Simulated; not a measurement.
# Gd: convergence with LAPW's plane-wave cutoff, part 2 of 2

How much do the results for Gd depend on LAPW's plane-wave cutoff?

DFT PBE; a cell built from a prototype (hcp type), not taken from measurement. Earlier steps stand in the parts before.

### Step 4. With plane-wave cutoff typed as 400 eV

The input, input.yaml:

```yaml
crystal:
  lattice:
    - [3.6485016514, 0.0, 0.0]
    - [-1.8242508257, 3.1596951158, 0.0]
    - [0.0, 0.0, 5.8365912216]
  atoms:
    - { symbol: Gd, position: [0.3333333333, 0.6666666667, 0.25], spin: 7.0 }
    - { symbol: Gd, position: [0.6666666667, 0.3333333333, 0.75], spin: 7.0 }
magnetization:
  spin_polarized: true
kpoints:
  mp_grid: { grid: [14, 14, 8] }
scf:
  occupations: { method: fermi_dirac, width: 0.05 }
hamiltonian:
  xc: pbe
  pseudopotentials: { kind: all_electron, lapw: { basis_error: 0.001 } }
output:
  forces: true
  stress: true
  eigenvalues: true
basis:
  ecutwfc: 400
```

Standard output:

```text
LAPW: plane waves up to 10.246 Å⁻¹, error target 1.0e-3 eV per atom; small_component_spin mean_spin; the cutoff is typed (target and bands ask for 153.0 eV, largest radius times wave number 18.4, largest estimated error of a free atom 7.2e-9 eV); Gd in spheres of 1.800 Å, 28 of its electrons in bands, Dirac shells []
Engine: dft
Pseudopotentials: kind: all_electron
Pseudopotential: Gd, LAPW, valence charge 28, Koelling and Harmon's equation, gaussian nucleus
Functional definition: PBE
  parameter kappa = 0.804
  parameter beta = 0.06672455060314922
  exchange = pbe_x(kappa = kappa, mu = beta*pi^2/3)
  correlation = pbe_c(beta = beta)
Crystal: 2 atoms, lattice volume = 67.285 Å³
Basis set: ecut = 399.9999999999999 eV, 1213 PW (Γ), exchange–correlation at level 2
Bands: 42, of which v1, the nominal top of the filled ones, is band 28 counted from 1 (27 counted from 0)
Symmetry: 24 space group operations
Space group: P63/mmc (ITA 194), of the structure as read, at distance tolerance 4.1e-5 Å
Magnetic group: BNS 194.263 (UNI 1493), of the structure as read, at distance tolerance 4.1e-5 Å
k-points: 120 of 1568
Non-local potential: Gd, projectors of the file, none
Initial density: superposition of atomic densities (chi_scale 0.1, normalization cell)
Starting moments: Σ|m| = 14 μB on 2 of 2 sites
Initial wavefunctions: plane waves of lowest kinetic energy (no species holds an atomic orbital)
Functional: x = pbe(κ = 0.804, μ = 0.2195149727645171), c = pbe(β = 0.06672455060314922)
iter 1 solved again at ethr=7.09e-5 eV; its pass at ethr=1.00e-1 eV (dr2=3.97e-2 eV) is discarded
SCF iter   1: F=—  HF=-613386.295298 eV  |F-HF|=—  |Δ(HF+E_count)|=         —  Δρ=7.54e-3 (↑7.10e-3 ↓7.54e-3)  dr2=4.00e-2  dr2_m=2.50e-2  M=14.813 μB ∫|m|=14.813 μB  β_m=0.30  ethr=7.09e-5  ⟨swp⟩=3.0  Hψ=64810  notcnv=0
Mixer restart at iter 1: flushing history
preconditioner: auto → Kerker (q_TF=auto, 2.646 Å⁻¹)  [metal: Δε(μ)=0.002 eV  Ē_g=12.042 eV  σ=0.050 eV  W_gap=0.01  n_scr=22 (ndim 8)  ℏωp=25.6 eV  f_vac=0.000  D(μ)=3.98/eV (n_scr^D=36)]
spin=Collinear: Kerker preconditioning applied to the charge; magnetization (m = ρ↑ − ρ↓) channel mixes plain (no charge-response kernel on spin).
SCF iter   2: F=—  HF=-613386.311284 eV  |F-HF|=—  |Δ(HF+E_count)|=   1.60e-2  Δρ=6.47e-3 (↑6.28e-3 ↓6.47e-3)  dr2=2.94e-2  dr2_m=1.94e-2  M=14.955 μB ∫|m|=14.955 μB  β_m=0.62  ethr=7.09e-5  ⟨swp⟩=2.1  Hψ=30085  notcnv=0
SCF iter   3: F=—  HF=-613386.534204 eV  |F-HF|=—  |Δ(HF+E_count)|=   2.23e-1  Δρ=2.21e-3 (↑2.21e-3 ↓1.88e-3)  dr2=3.75e-3  dr2_m=1.93e-3  M=15.207 μB ∫|m|=15.207 μB  β_m=0.52  ethr=5.25e-5  ⟨swp⟩=3.0  Hψ=33272  notcnv=0
SCF iter   4: F=—  HF=-613386.545655 eV  |F-HF|=—  |Δ(HF+E_count)|=   1.15e-2  Δρ=1.58e-3 (↑1.58e-3 ↓1.33e-3)  dr2=2.96e-3  dr2_m=8.55e-4  M=15.272 μB ∫|m|=15.272 μB  β_m=0.76  ethr=6.70e-6  ⟨swp⟩=3.0  Hψ=30713  notcnv=0
SCF iter   5: F=—  HF=-613386.567365 eV  |F-HF|=—  |Δ(HF+E_count)|=         —  Δρ=1.05e-3 (↑1.05e-3 ↓1.04e-3)  dr2=1.28e-3  dr2_m=4.82e-4  M=15.287 μB ∫|m|=15.287 μB  β_m=0.88  ethr=5.28e-6  ⟨swp⟩=3.0  Hψ=30360  notcnv=0
the basis was enlarged: its passes take 835.5 KiB over the memory plan, 2 of 2 planned eigensolver slots
iter 6 solved again at ethr=2.01e-7 eV; its pass at ethr=2.29e-6 eV (dr2=1.12e-4 eV) is discarded
SCF iter   6: F=—  HF=-613386.575998 eV  |F-HF|=—  |Δ(HF+E_count)|=   8.63e-3  Δρ=1.93e-4 (↑1.00e-4 ↓1.93e-4)  dr2=1.12e-4  dr2_m=2.19e-6  M=15.329 μB ∫|m|=15.329 μB  β_m=0.94  ethr=2.01e-7  ⟨swp⟩=2.7  Hψ=51542  notcnv=0
SCF iter   7: F=—  HF=-613386.576031 eV  |F-HF|=—  |Δ(HF+E_count)|=   3.33e-5  Δρ=8.79e-5 (↑4.54e-5 ↓8.79e-5)  dr2=1.50e-5  dr2_m=1.47e-6  M=15.331 μB ∫|m|=15.331 μB  β_m=0.97  ethr=2.01e-7  ⟨swp⟩=2.7  Hψ=30232  notcnv=0
SCF iter   8: F=—  HF=-613386.576042 eV  |F-HF|=—  |Δ(HF+E_count)|=   1.13e-5  Δρ=2.03e-5 (↑1.72e-5 ↓2.03e-5)  dr2=6.17e-7  dr2_m=1.39e-7  M=15.334 μB ∫|m|=15.334 μB  β_m=0.98  ethr=2.68e-8  ⟨swp⟩=3.0  Hψ=30852  notcnv=0
SCF iter   9: F=—  HF=-613386.576044 eV  |F-HF|=—  |Δ(HF+E_count)|=   1.34e-6  Δρ=4.64e-6 (↑4.64e-6 ↓4.24e-6)  dr2=3.38e-8  dr2_m=6.53e-9  M=15.335 μB ∫|m|=15.335 μB  β_m=0.99  ethr=1.10e-9  ⟨swp⟩=3.0  Hψ=31130  notcnv=0
SCF iter  10: F=—  HF=-613386.576044 eV  |F-HF|=—  |Δ(HF+E_count)|=   2.27e-7  Δρ=1.67e-6 (↑1.61e-6 ↓1.67e-6)  dr2=2.97e-9  dr2_m=1.06e-9  M=15.335 μB ∫|m|=15.335 μB  β_m=1.00  ethr=6.04e-11  ⟨swp⟩=3.0  Hψ=31089  notcnv=0
SCF iter  11: F=—  HF=-613386.576044 eV  |F-HF|=—  |Δ(HF+E_count)|=   8.42e-8  Δρ=1.65e-6 (↑1.17e-6 ↓1.65e-6)  dr2=1.13e-9  dr2_m=1.04e-9  M=15.336 μB ∫|m|=15.336 μB  β_m=1.00  ethr=5.30e-12  ⟨swp⟩=3.0  Hψ=31417  notcnv=0
SCF iter  12: F=-613386.576044 eV  HF=-613386.576044 eV  |F-HF|=1.16e-9  |Δ(HF+E_count)|=   9.55e-9  Δρ=4.06e-7 (↑2.87e-7 ↓4.06e-7)  dr2=2.02e-10  dr2_m=4.77e-11  M=15.336 μB ∫|m|=15.336 μB  ethr=3.91e-12 (applied; sched 2.02e-12)  ⟨swp⟩=3.0  Hψ=30481  notcnv=0
SCF 1 converged in 12 iterations: F = -613386.576044 eV  dr2 = 2.02e-10
SCF converged after 12 iterations
Magnetization: 15.3356 μB (35.6678 up, 20.3322 down)
Absolute magnetization: 15.3356 μB (∫|ρ↑−ρ↓|)
Spin contamination: 0.0181 ħ² per cell (⟨S²⟩ above its minimum at these occupations)
Per-site moments (μB) at R_I (Å): [(7.503906880204692, 1.7995580697749556), (7.503906880204692, 1.7995580697749556)]
Free energy (F): -613386.576044 eV
Harris-Foulkes:  -613386.576044 eV  (|F-HF|=1.16e-9)
Internal energy: -613386.547390 eV  (E = F + TS)
E sigma→0 (E₀):  -613386.561717 eV
Entropy (-TS):   -0.028654 eV (-14.327 meV/atom)
Fermi energy:    13.960253 eV
--- Per-component energies (eV) ---
  E_band       = -2536.384012
  E_kinetic    = 666746.027857
  E_xc         = -13609.457559
  E_electrostatic = -1266523.117687  (all electrons and nuclei)
  E_smearing   = -0.028654  (= −TS)
  E_closure    = 0.000000  (closes the sum)
  E_atoms      = -613358.357627  (free atoms, spherical and without spin; not in F)
  Σ components = -613386.576044   (vs F -613386.576044, Δ=0.00e0)
  Basis errors (estimates in eV, not in F): energy 5.5e-5 per atom: plane waves 2.1e-8 (1.7e-8 summed), levels above the bands 3.1e-38, relativity 2.6e-7, radial functions 5.4e-5, core shells 2.6e-7; eigenvalues (radial functions only) 1.2e-6; not estimated: angular momenta, meshes, grids; target (lapw.basis_error) 1.0e-3; muffin-tin radii Gd 1.800 Å
--- Forces (eV/Å), atoms counted from 1 ---
  atom   1  Gd     0.00000000     0.00000000     0.00000000
  atom   2  Gd     0.00000000    -0.00000000     0.00000000
  max |Σ_I F_I| component: 1.85e-17 eV/Å
--- Stress (GPa, compression-positive) ---
       -0.013763       0.000000       0.000000
        0.000000      -0.013763       0.000000
        0.000000       0.000000      -0.019308
  P = ⅓ Tr σ = -0.0156 GPa (-0.156 kbar)
--- Band table (eV; the first three rows and the last of 240) ---
  k-point 0 ↑: bands = ["-129.6395", "-129.6395", "-129.6222", "-129.6222", "-129.6222", "-129.6222", "-129.6188", "-129.6188", "-129.6188", "-129.6188", "-31.3182", "-31.2551", "-9.0838", "-8.5017", "-8.5017", "-8.4033", "-8.4033", "-8.3940", "8.9074", "9.1405", "9.1639", "9.1670", "9.2095", "9.2095", "9.2133", "9.2133", "9.2325", "9.2344", "9.2344", "9.2680", "9.2680", "9.2949", "9.2999", "11.4867", "14.9090", "15.2759", "15.2759", "15.3864", "15.8760", "15.8760", "16.4937", "16.4937"]
  k-point 1 ↑: bands = ["-129.6395", "-129.6395", "-129.6222", "-129.6222", "-129.6222", "-129.6222", "-129.6188", "-129.6188", "-129.6188", "-129.6188", "-31.3158", "-31.2575", "-9.0592", "-8.4980", "-8.4980", "-8.4222", "-8.4071", "-8.4071", "9.0083", "9.1411", "9.1606", "9.1769", "9.1971", "9.1971", "9.2256", "9.2256", "9.2294", "9.2294", "9.2312", "9.2744", "9.2744", "9.2951", "9.2997", "11.4466", "14.7465", "15.2181", "15.2181", "15.2872", "15.7921", "15.7921", "16.6674", "16.6674"]
  k-point 2 ↑: bands = ["-129.6395", "-129.6395", "-129.6222", "-129.6222", "-129.6222", "-129.6222", "-129.6188", "-129.6188", "-129.6188", "-129.6188", "-31.3090", "-31.2644", "-8.9886", "-8.5014", "-8.4874", "-8.4874", "-8.4179", "-8.4179", "9.1235", "9.1521", "9.1735", "9.1879", "9.1879", "9.2102", "9.2102", "9.2266", "9.2484", "9.2484", "9.2827", "9.2827", "9.2957", "9.2991", "9.3503", "11.2808", "14.4410", "15.0249", "15.1327", "15.1327", "15.5920", "15.5920", "17.0862", "17.0862"]
  k-point 119 ↓: bands = ["-123.7063", "-123.7063", "-123.7063", "-123.7063", "-123.7031", "-123.7031", "-123.6917", "-123.6917", "-123.6917", "-123.6917", "-28.0424", "-28.0424", "-6.6086", "-6.6086", "-6.4040", "-6.4040", "-6.0897", "-6.0897", "13.6298", "13.6298", "13.9771", "13.9771", "14.3658", "14.3658", "14.3977", "14.3977", "14.4069", "14.4069", "14.4901", "14.4901", "14.5684", "14.5684", "14.6867", "14.6867", "14.9162", "14.9162", "15.5727", "15.5727", "17.5132", "17.5132", "19.8241", "19.8241"]
```

Run time: 5.7 min. Hardware: 1 thread, shared host.

Result: pressure -0.02 GPa; no gap; spin moments Gd1 7.50 μB.

### Step 5. With plane-wave cutoff typed as 500 eV

input.yaml, as its differences from that of step 4:

```diff
@@ -22,2 +22,2 @@
 basis:
-  ecutwfc: 400
+  ecutwfc: 500
```

Standard output:

```text
LAPW: plane waves up to 11.456 Å⁻¹, error target 1.0e-3 eV per atom; small_component_spin mean_spin; the cutoff is typed (target and bands ask for 153.0 eV, largest radius times wave number 20.6, largest estimated error of a free atom 1.8e-10 eV); Gd in spheres of 1.800 Å, 28 of its electrons in bands, Dirac shells []
[... 8 set-up lines as earlier in the session ...]
Crystal: 2 atoms, lattice volume = 67.285 Å³
Basis set: ecut = 500.00000000000006 eV, 1725 PW (Γ), exchange–correlation at level 2
Bands: 42, of which v1, the nominal top of the filled ones, is band 28 counted from 1 (27 counted from 0)
[... 2 set-up lines as earlier in the session ...]
Magnetic group: BNS 194.263 (UNI 1493), of the structure as read, at distance tolerance 4.1e-5 Å
k-points: 120 of 1568
[... 2 set-up lines as earlier in the session ...]
Starting moments: Σ|m| = 14 μB on 2 of 2 sites
[... 2 set-up lines as earlier in the session ...]
iter 1 solved again at ethr=7.09e-5 eV; its pass at ethr=1.00e-1 eV (dr2=3.97e-2 eV) is discarded
SCF iter   1: F=—  HF=-613386.295319 eV  |F-HF|=—  |Δ(HF+E_count)|=         —  Δρ=7.55e-3 (↑7.10e-3 ↓7.55e-3)  dr2=4.00e-2  dr2_m=2.50e-2  M=14.813 μB ∫|m|=14.813 μB  β_m=0.30  ethr=7.09e-5  ⟨swp⟩=3.0  Hψ=64847  notcnv=0
Mixer restart at iter 1: flushing history
preconditioner: auto → Kerker (q_TF=auto, 2.646 Å⁻¹)  [metal: Δε(μ)=0.002 eV  Ē_g=12.042 eV  σ=0.050 eV  W_gap=0.01  n_scr=22 (ndim 8)  ℏωp=25.6 eV  f_vac=0.000  D(μ)=3.98/eV (n_scr^D=36)]
spin=Collinear: Kerker preconditioning applied to the charge; magnetization (m = ρ↑ − ρ↓) channel mixes plain (no charge-response kernel on spin).
SCF iter   2: F=—  HF=-613386.311289 eV  |F-HF|=—  |Δ(HF+E_count)|=   1.60e-2  Δρ=6.47e-3 (↑6.28e-3 ↓6.47e-3)  dr2=2.94e-2  dr2_m=1.94e-2  M=14.955 μB ∫|m|=14.955 μB  β_m=0.62  ethr=7.09e-5  ⟨swp⟩=2.1  Hψ=30086  notcnv=0
SCF iter   3: F=—  HF=-613386.534209 eV  |F-HF|=—  |Δ(HF+E_count)|=   2.23e-1  Δρ=2.21e-3 (↑2.21e-3 ↓1.88e-3)  dr2=3.75e-3  dr2_m=1.93e-3  M=15.207 μB ∫|m|=15.207 μB  β_m=0.52  ethr=5.25e-5  ⟨swp⟩=3.0  Hψ=33277  notcnv=0  defer=1
SCF iter   4: F=—  HF=-613386.545654 eV  |F-HF|=—  |Δ(HF+E_count)|=   1.14e-2  Δρ=1.58e-3 (↑1.58e-3 ↓1.33e-3)  dr2=2.96e-3  dr2_m=8.55e-4  M=15.272 μB ∫|m|=15.272 μB  β_m=0.76  ethr=6.70e-6  ⟨swp⟩=3.0  Hψ=30712  notcnv=0
SCF iter   5: F=—  HF=-613386.567366 eV  |F-HF|=—  |Δ(HF+E_count)|=         —  Δρ=1.05e-3 (↑1.05e-3 ↓1.04e-3)  dr2=1.28e-3  dr2_m=4.82e-4  M=15.287 μB ∫|m|=15.287 μB  β_m=0.88  ethr=5.28e-6  ⟨swp⟩=3.0  Hψ=30367  notcnv=0
the basis was enlarged: its passes take 933.4 KiB over the memory plan, 2 of 2 planned eigensolver slots
iter 6 solved again at ethr=2.01e-7 eV; its pass at ethr=2.29e-6 eV (dr2=1.12e-4 eV) is discarded
SCF iter   6: F=—  HF=-613386.575998 eV  |F-HF|=—  |Δ(HF+E_count)|=   8.63e-3  Δρ=1.93e-4 (↑1.00e-4 ↓1.93e-4)  dr2=1.12e-4  dr2_m=2.19e-6  M=15.329 μB ∫|m|=15.329 μB  β_m=0.94  ethr=2.01e-7  ⟨swp⟩=2.7  Hψ=51545  notcnv=0
SCF iter   7: F=—  HF=-613386.576032 eV  |F-HF|=—  |Δ(HF+E_count)|=   3.33e-5  Δρ=8.79e-5 (↑4.55e-5 ↓8.79e-5)  dr2=1.50e-5  dr2_m=1.48e-6  M=15.331 μB ∫|m|=15.331 μB  β_m=0.97  ethr=2.01e-7  ⟨swp⟩=2.7  Hψ=30232  notcnv=0
SCF iter   8: F=—  HF=-613386.576043 eV  |F-HF|=—  |Δ(HF+E_count)|=   1.13e-5  Δρ=2.03e-5 (↑1.72e-5 ↓2.03e-5)  dr2=6.17e-7  dr2_m=1.39e-7  M=15.334 μB ∫|m|=15.334 μB  β_m=0.98  ethr=2.68e-8  ⟨swp⟩=3.0  Hψ=30852  notcnv=0
SCF iter   9: F=—  HF=-613386.576044 eV  |F-HF|=—  |Δ(HF+E_count)|=   1.34e-6  Δρ=4.65e-6 (↑4.65e-6 ↓4.24e-6)  dr2=3.39e-8  dr2_m=6.55e-9  M=15.335 μB ∫|m|=15.335 μB  β_m=0.99  ethr=1.10e-9  ⟨swp⟩=3.0  Hψ=31130  notcnv=0
SCF iter  10: F=—  HF=-613386.576044 eV  |F-HF|=—  |Δ(HF+E_count)|=   2.26e-7  Δρ=1.68e-6 (↑1.61e-6 ↓1.68e-6)  dr2=2.98e-9  dr2_m=1.06e-9  M=15.335 μB ∫|m|=15.335 μB  β_m=1.00  ethr=6.05e-11  ⟨swp⟩=3.0  Hψ=31089  notcnv=0
SCF iter  11: F=—  HF=-613386.576045 eV  |F-HF|=—  |Δ(HF+E_count)|=   8.59e-8  Δρ=1.65e-6 (↑1.17e-6 ↓1.65e-6)  dr2=1.13e-9  dr2_m=1.05e-9  M=15.336 μB ∫|m|=15.336 μB  β_m=1.00  ethr=5.31e-12  ⟨swp⟩=3.0  Hψ=31420  notcnv=0
SCF iter  12: F=-613386.576045 eV  HF=-613386.576045 eV  |F-HF|=1.51e-9  |Δ(HF+E_count)|=   9.43e-9  Δρ=4.07e-7 (↑2.87e-7 ↓4.07e-7)  dr2=2.03e-10  dr2_m=4.80e-11  M=15.336 μB ∫|m|=15.336 μB  ethr=3.89e-12 (applied; sched 2.02e-12)  ⟨swp⟩=3.0  Hψ=30477  notcnv=0
SCF 1 converged in 12 iterations: F = -613386.576045 eV  dr2 = 2.03e-10
SCF converged after 12 iterations
Magnetization: 15.3356 μB (35.6678 up, 20.3322 down)
Absolute magnetization: 15.3356 μB (∫|ρ↑−ρ↓|)
Spin contamination: 0.0181 ħ² per cell (⟨S²⟩ above its minimum at these occupations)
Per-site moments (μB) at R_I (Å): [(7.503906890994337, 1.7995580697749556), (7.503906890994337, 1.7995580697749556)]
Free energy (F): -613386.576045 eV
Harris-Foulkes:  -613386.576045 eV  (|F-HF|=1.51e-9)
Internal energy: -613386.547390 eV  (E = F + TS)
E sigma→0 (E₀):  -613386.561717 eV
Entropy (-TS):   -0.028654 eV (-14.327 meV/atom)
Fermi energy:    13.960253 eV
--- Per-component energies (eV) ---
  E_band       = -2536.384010
  E_kinetic    = 666746.027865
  E_xc         = -13609.457559
  E_electrostatic = -1266523.117696  (all electrons and nuclei)
  E_smearing   = -0.028654  (= −TS)
  E_closure    = 0.000000  (closes the sum)
  E_atoms      = -613358.357627  (free atoms, spherical and without spin; not in F)
  Σ components = -613386.576045   (vs F -613386.576045, Δ=0.00e0)
  Basis errors (estimates in eV, not in F): energy 5.5e-5 per atom: plane waves 7.5e-9 (6.9e-9 summed), levels above the bands 3.1e-38, relativity 2.6e-7, radial functions 5.4e-5, core shells 2.6e-7; eigenvalues (radial functions only) 1.2e-6; not estimated: angular momenta, meshes, grids; target (lapw.basis_error) 1.0e-3; muffin-tin radii Gd 1.800 Å
--- Forces (eV/Å), atoms counted from 1 ---
  atom   1  Gd    -0.00000000     0.00000000     0.00000000
  atom   2  Gd    -0.00000000    -0.00000000     0.00000000
  max |Σ_I F_I| component: 5.55e-17 eV/Å
--- Stress (GPa, compression-positive) ---
       -0.013764       0.000000       0.000000
        0.000000      -0.013764       0.000000
        0.000000       0.000000      -0.019307
  P = ⅓ Tr σ = -0.0156 GPa (-0.156 kbar)
--- Band table (eV; the first three rows and the last of 240) ---
  k-point 0 ↑: bands = ["-129.6395", "-129.6395", "-129.6222", "-129.6222", "-129.6222", "-129.6222", "-129.6188", "-129.6188", "-129.6188", "-129.6188", "-31.3182", "-31.2551", "-9.0838", "-8.5017", "-8.5017", "-8.4033", "-8.4033", "-8.3940", "8.9074", "9.1405", "9.1639", "9.1670", "9.2095", "9.2095", "9.2133", "9.2133", "9.2325", "9.2344", "9.2344", "9.2680", "9.2680", "9.2949", "9.2999", "11.4867", "14.9090", "15.2759", "15.2759", "15.3864", "15.8760", "15.8760", "16.4937", "16.4937"]
  k-point 1 ↑: bands = ["-129.6395", "-129.6395", "-129.6222", "-129.6222", "-129.6222", "-129.6222", "-129.6188", "-129.6188", "-129.6188", "-129.6188", "-31.3158", "-31.2575", "-9.0592", "-8.4980", "-8.4980", "-8.4222", "-8.4071", "-8.4071", "9.0083", "9.1411", "9.1606", "9.1769", "9.1971", "9.1971", "9.2256", "9.2256", "9.2294", "9.2294", "9.2312", "9.2744", "9.2744", "9.2951", "9.2997", "11.4466", "14.7465", "15.2181", "15.2181", "15.2872", "15.7921", "15.7921", "16.6674", "16.6674"]
  k-point 2 ↑: bands = ["-129.6395", "-129.6395", "-129.6222", "-129.6222", "-129.6222", "-129.6222", "-129.6188", "-129.6188", "-129.6188", "-129.6188", "-31.3090", "-31.2644", "-8.9886", "-8.5014", "-8.4874", "-8.4874", "-8.4179", "-8.4179", "9.1235", "9.1521", "9.1735", "9.1879", "9.1879", "9.2102", "9.2102", "9.2266", "9.2484", "9.2484", "9.2827", "9.2827", "9.2957", "9.2991", "9.3503", "11.2808", "14.4410", "15.0249", "15.1327", "15.1327", "15.5920", "15.5920", "17.0862", "17.0862"]
  k-point 119 ↓: bands = ["-123.7063", "-123.7063", "-123.7063", "-123.7063", "-123.7031", "-123.7031", "-123.6917", "-123.6917", "-123.6917", "-123.6917", "-28.0424", "-28.0424", "-6.6086", "-6.6086", "-6.4040", "-6.4040", "-6.0897", "-6.0897", "13.6298", "13.6298", "13.9771", "13.9771", "14.3658", "14.3658", "14.3977", "14.3977", "14.4069", "14.4069", "14.4901", "14.4901", "14.5684", "14.5684", "14.6867", "14.6867", "14.9162", "14.9162", "15.5727", "15.5727", "17.5132", "17.5132", "19.8241", "19.8241"]
```

Run time: 9.1 min. Hardware: 1 thread, shared host.

Read from it: pressure -0.02 GPa; no gap; spin moments Gd1 7.50 μB.

### Step 6. The sweep in one table

| cutoff (eV) | energy from the last row (meV/atom) | pressure (GPa) | moment Gd1 (μB) | SCF cycles, all passes | time |
| --- | --- | --- | --- | --- | --- |
| 120 | 1.05 | -0.01 | 7.50 | 12 | 89 s |
| 320 | 0.00 | -0.02 | 7.50 | 12 | 4.2 min |
| 400 | 0.00 | -0.02 | 7.50 | 12 | 5.7 min |
| 500 | 0.00 | -0.02 | 7.50 | 12 | 9.1 min |

Energies are those extrapolated to zero smearing.

### Step 7. Outcome

What follows sums up all 2 parts.

| quantity | value |
| --- | --- |
| energy error of the loosest run (LAPW) | 1.0 meV/atom |
| within 1 meV/atom from | cutoff 320 eV |
| largest moment, in all runs (LAPW) | 7.50 μB |

What this shows: At the loosest setting in the table the energy misses the tightest run by 1.0 meV/atom; from cutoff 320 eV on, all lie within 1 meV/atom of it. The energy falls at every step, as a growing basis should make it. The tightest run took 9.1 min against 89 s for the loosest. Other magnetic orders may lie lower; this is the state that the run reached. Spin-orbit coupling is left out, though the cell holds Gd; in elements this heavy it can shift bands and gaps by tenths of an eV.
